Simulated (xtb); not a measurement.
# A workflow on doublet [Si3SbH9]+

Wanted: a geometry optimisation (doublet [Si3SbH9]+, GFN2-xTB), then vibrational wavenumbers (doublet [Si3SbH9]+, GFN2-xTB) of H9SbSi3. 

The results are computed with xtb 6.7.1.

6 further runs of the same task are left out: 2 that didn't finish, 4 set aside as unsound or not needed.

### Step 1. Starting point

The species is [Si3SbH9]+ (13 atoms), meant as a doublet with charge +1. As SMILES of the parent species, `[SiH3][Sb]([SiH3])[SiH3]`. Geometry: a rough force-field guess. That shape belongs to the parent species and isn't relaxed for this state. The run starts from this shape.

Bond lengths: Si1–Sb2 2.457 Å, Sb2–Si3 2.496 Å, Sb2–Si4 2.448 Å, Si1–H5 1.527 Å, Si1–H6 1.485 Å, Si1–H7 1.493 Å, Si3–H8 1.486 Å, Si3–H9 1.512 Å, Si3–H10 1.468 Å, Si4–H11 1.464 Å, Si4–H12 1.509 Å, Si4–H13 1.564 Å. Some angles: Si1–Sb2–Si3 90.6°, Si1–Sb2–Si4 92.6°, Si3–Sb2–Si4 90.6°, Sb2–Si1–H5 110.0°, Sb2–Si1–H6 112.3°, Sb2–Si1–H7 111.7°, Sb2–Si3–H8 110.2°, Sb2–Si3–H9 111.2°, Sb2–Si3–H10 111.8°, Sb2–Si4–H11 113.6°.

### Step 2. A structure relaxation at GFN2-xTB (GBSA chcl3) (run 1)

Contents of coord:

```
$coord
     -0.671608664692      3.367869899308     -1.703588101350  si
      1.589448643423     -0.651766540383     -2.243482855156  sb
      3.136756394266     -0.432180364702      2.207011140950  si
     -2.073785449164     -3.136945366879     -0.901399361446  si
     -2.561901707155      3.735988548385     -3.852584650275  h
     -2.141437644426      3.449506067892      0.684647774952  h
      1.093206563096      5.568455971435     -1.726453787458  h
      4.295536453887     -2.879942613930      2.951941179278  h
      5.197124787946      1.526709736085      2.489903141807  h
      1.105111837681      0.240751108277      3.971259450901  h
     -1.461892130010     -5.760830090922     -0.269663917984  h
     -3.291524963873     -1.974196882397      1.399153222673  h
     -4.176483708035     -3.119181941307     -2.978775290248  h
$end
```

Started as:

```
$ xtb coord -o tight -c 1 --uhf 1 --wbo --gbsa chcl3 --gfn 2 > run.log
```

The log of the run:

```text
* xtb version 6.7.1
[...]
      * Solvation model:               GBSA
        Solvent                        chcl3
[...]
        Solvent mass                       1.1938E+02 g/mol
[...]
          :  # basis functions                  49          :
[...]
          :  # electrons                        25          :
[...]
          :  Hamiltonian                  GFN2-xTB          :
[...]
          :  net charge                          1          :
          :  unpaired electrons                  1          :
[...]
   *** convergence criteria satisfied after 16 iterations ***
[...]
   *** GEOMETRY OPTIMIZATION CONVERGED AFTER 22 ITERATIONS ***
[...]
   *** convergence criteria satisfied after 3 iterations ***
[...]
         ::                     SUMMARY                     ::
         :::::::::::::::::::::::::::::::::::::::::::::::::::::
         :: total energy             -11.637079893571 Eh    ::
         :: w/o Gsasa/hb/shift       -11.630155771572 Eh    ::
         :: gradient norm              0.000249537203 Eh/a0 ::
         :: HOMO-LUMO gap              2.638275019382 eV    ::
         ::.................................................::
         :: SCC energy               -11.727609087501 Eh    ::
         :: -> isotropic ES            0.108636751514 Eh    ::
         :: -> anisotropic ES         -0.004656329605 Eh    ::
         :: -> anisotropic XC          0.005144388647 Eh    ::
         :: -> dispersion             -0.009122321891 Eh    ::
         :: -> Gsolv                  -0.063983683161 Eh    ::
         ::    -> Gelec               -0.057059561162 Eh    ::
         ::    -> Gsasa               -0.011030916774 Eh    ::
         ::    -> Ghb                  0.000000000000 Eh    ::
         ::    -> Gshift               0.004106794775 Eh    ::
[...]
        13        1.0000           -0.3607430              -9.8163 (HOMO)
        14                         -0.2637882              -7.1780 (LUMO)
[...]
     #   Z          covCN         q      C6AA      α(0)
     1  14          3.652     0.432    99.182    19.093
     2  51          2.682     0.116   375.722    36.925
     3  14          3.651     0.433    99.170    19.092
     4  14          3.651     0.432    99.187    19.094
     5   1          0.919    -0.044     3.947     3.107
     6   1          0.919    -0.051     4.111     3.171
     7   1          0.919    -0.044     3.953     3.109
     8   1          0.919    -0.043     3.931     3.101
     9   1          0.919    -0.043     3.935     3.103
    10   1          0.919    -0.050     4.094     3.165
    11   1          0.919    -0.044     3.948     3.108
    12   1          0.919    -0.051     4.111     3.171
    13   1          0.919    -0.044     3.946     3.107
[...]
     #   Z sym  total        # sym  WBO       # sym  WBO       # sym  WBO
 ---------------------------------------------------------------------------
     1  14      3.543 --     6      0.884     7      0.881     5      0.881
                             2      0.753
     2  51      2.609 --     1      0.753     4      0.752     3      0.751
     3  14      3.541 --    10      0.883     8      0.881     9      0.881
                             2      0.751
     4  14      3.542 --    12      0.884    11      0.881    13      0.881
                             2      0.752
     5   1      0.993 --     1      0.881
     6   1      0.997 --     1      0.884
     7   1      0.993 --     1      0.881
     8   1      0.993 --     3      0.881
     9   1      0.993 --     3      0.881
    10   1      0.997 --     3      0.883
[...]
molecular dipole:
                 x           y           z       tot (Debye)
 q only:        0.228      -0.093      -0.280
   full:        0.244      -0.101      -0.308       1.032
molecular quadrupole (traceless):
[...]
          | TOTAL ENERGY              -11.637079893571 Eh   |
          | GRADIENT NORM               0.000249537203 Eh/α |
          | HOMO-LUMO GAP               2.638275019382 eV   |
           -------------------------------------------------
[...]
```

Standard error:

```text
normal termination of xtb
```

Wall time 0.34 s (1 thread of Arm Neoverse N1, shared host).

Step by step:

| step | energy from the first frame kept (eV) |
| --- | --- |
| 0 | 0.0000 |
| 1 | -0.6085 |
| 2 | -0.7765 |
| 3 | -0.8390 |
| 4 | -0.8752 |
| 5 | -0.9015 |
| 6 | -0.9235 |
| 7 | -0.9415 |
| 8 | -0.9549 |
| 9 | -0.9644 |
| 10 | -0.9701 |
| 11 | -0.9726 |
| 12 | -0.9740 |
| 13 | -0.9745 |
| 14 | -0.9747 |
| 15 | -0.9748 |
| 16 | -0.9749 |
| 17 | -0.9750 |
| 18 | -0.9751 |
| 19 | -0.9752 |
| 20 | -0.9753 |
| 21 | -0.9753 |

After the run. Bond lengths: Si1–Sb2 2.634 Å, Sb2–Si3 2.635 Å, Sb2–Si4 2.635 Å, Si1–H5 1.460 Å, Si1–H6 1.461 Å, Si1–H7 1.460 Å, Si3–H8 1.460 Å, Si3–H9 1.460 Å, Si3–H10 1.461 Å, Si4–H11 1.460 Å, Si4–H12 1.461 Å, Si4–H13 1.460 Å. Some angles: Si1–Sb2–Si3 111.6°, Si1–Sb2–Si4 110.8°, Si3–Sb2–Si4 111.5°, Sb2–Si1–H5 105.8°, Sb2–Si1–H6 105.6°, Sb2–Si1–H7 105.9°, Sb2–Si3–H8 105.9°, Sb2–Si3–H9 105.8°, Sb2–Si3–H10 105.6°, Sb2–Si4–H11 105.9°.

### Step 3. Cation: the harmonic vibrations at GFN2-xTB (GBSA chcl3) (run 2)

Contents of coord:

```
$coord
     -0.975136474829      4.190883421105     -1.975236231765  si
      0.897393142062     -0.357914128004     -1.211900260984  sb
      3.807514682202     -0.489174504621      2.826671234476  si
     -2.738761175159     -3.751446508085     -0.956787234159  si
     -2.441299385882      4.018578193062     -4.305835461266  h
     -2.546009110447      4.726639674698      0.230508792682  h
      1.196404506762      5.880903288880     -2.167667043036  h
      4.808049076147     -3.057085540852      2.952016768323  h
      5.750606672587      1.425571593895      2.413558206372  h
      2.153437405317      0.114271738756      4.952783200032  h
     -1.481885432409     -6.185016914116     -0.628296141916  h
     -4.265206349587     -3.038849683749      1.230098323564  h
     -4.126576041084     -3.543104202845     -3.331965102940  h
$end
```

Started as:

```
$ xtb coord --chrg 1 -u 1 --gbsa chcl3 --wbo --hess --parallel 1 | tee out.txt
```

The log of the run, cut to the lines that bear on the results:

```text
* xtb version 6.7.1
[...]
      * Solvation model:               GBSA
        Solvent                        chcl3
[...]
        Solvent mass                       1.1938E+02 g/mol
[...]
          :  # basis functions                  49          :
[...]
          :  # electrons                        25          :
[...]
          :  Hamiltonian                  GFN2-xTB          :
[...]
          :  net charge                          1          :
          :  unpaired electrons                  1          :
[...]
   *** convergence criteria satisfied after 14 iterations ***
[...]
         ::                     SUMMARY                     ::
         :::::::::::::::::::::::::::::::::::::::::::::::::::::
         :: total energy             -11.637079893498 Eh    ::
         :: w/o Gsasa/hb/shift       -11.630155776789 Eh    ::
         :: gradient norm              0.000248450577 Eh/a0 ::
         :: HOMO-LUMO gap              2.638227293387 eV    ::
         ::.................................................::
         :: SCC energy               -11.727609664501 Eh    ::
         :: -> isotropic ES            0.108634433456 Eh    ::
         :: -> anisotropic ES         -0.004656586537 Eh    ::
         :: -> anisotropic XC          0.005144781993 Eh    ::
         :: -> dispersion             -0.009122244502 Eh    ::
         :: -> Gsolv                  -0.063983651003 Eh    ::
         ::    -> Gelec               -0.057059534294 Eh    ::
         ::    -> Gsasa               -0.011030911483 Eh    ::
         ::    -> Ghb                  0.000000000000 Eh    ::
         ::    -> Gshift               0.004106794775 Eh    ::
[...]
        13        1.0000           -0.3607430              -9.8163 (HOMO)
        14                         -0.2637882              -7.1780 (LUMO)
[...]
molecular dipole:
                 x           y           z       tot (Debye)
 q only:        0.228      -0.093      -0.280
   full:        0.244      -0.101      -0.308       1.032
molecular quadrupole (traceless):
[...]
          | TOTAL ENERGY              -11.637079891795 Eh   |
          | TOTAL ENTHALPY            -11.554801181680 Eh   |
          | TOTAL FREE ENERGY         -11.606133840311 Eh   |
          | GRADIENT NORM               0.000248335945 Eh/α |
[...]
```

Standard error:

```text
normal termination of xtb
```

Wall time 0.93 s (1 thread of Arm Neoverse N1, shared host).

### Step 4. Summary of results

| quantity | value |
| --- | --- |
| run 1, GFN2-xTB: total energy at the end | -11.63708 Eh |
| run 1, GFN2-xTB: HOMO energy (partly filled) | -9.82 eV |
| run 1, GFN2-xTB: LUMO energy | -7.18 eV |
| run 1, GFN2-xTB: dispersion energy | -23.95 kJ/mol |
| run 1, GFN2-xTB: solvent term in the energy | -168.0 kJ/mol |
| run 1, GFN2-xTB: mean polarisability (D4 model) | 122.3 bohr³ |
| cation: total energy | -11.63708 Eh |
| cation: HOMO energy (partly filled) | -9.82 eV |
| cation: LUMO energy | -7.18 eV |
| cation: dispersion energy | -23.95 kJ/mol |
| cation: solvent term in the energy | -168.0 kJ/mol |
| cation: mean polarisability (D4 model) | 122.3 bohr³ |
| cation: lowest harmonic wavenumber | 33 cm⁻¹ |
| cation: highest harmonic wavenumber | 2289 cm⁻¹ |
| cation: zero-point energy | 181.7 kJ/mol |

What this shows: The optimisation (run 1, GFN2-xTB) took 22 steps and changed the energy by -0.975 eV. All 33 modes (cation) are real, so the shape is a minimum at this level.
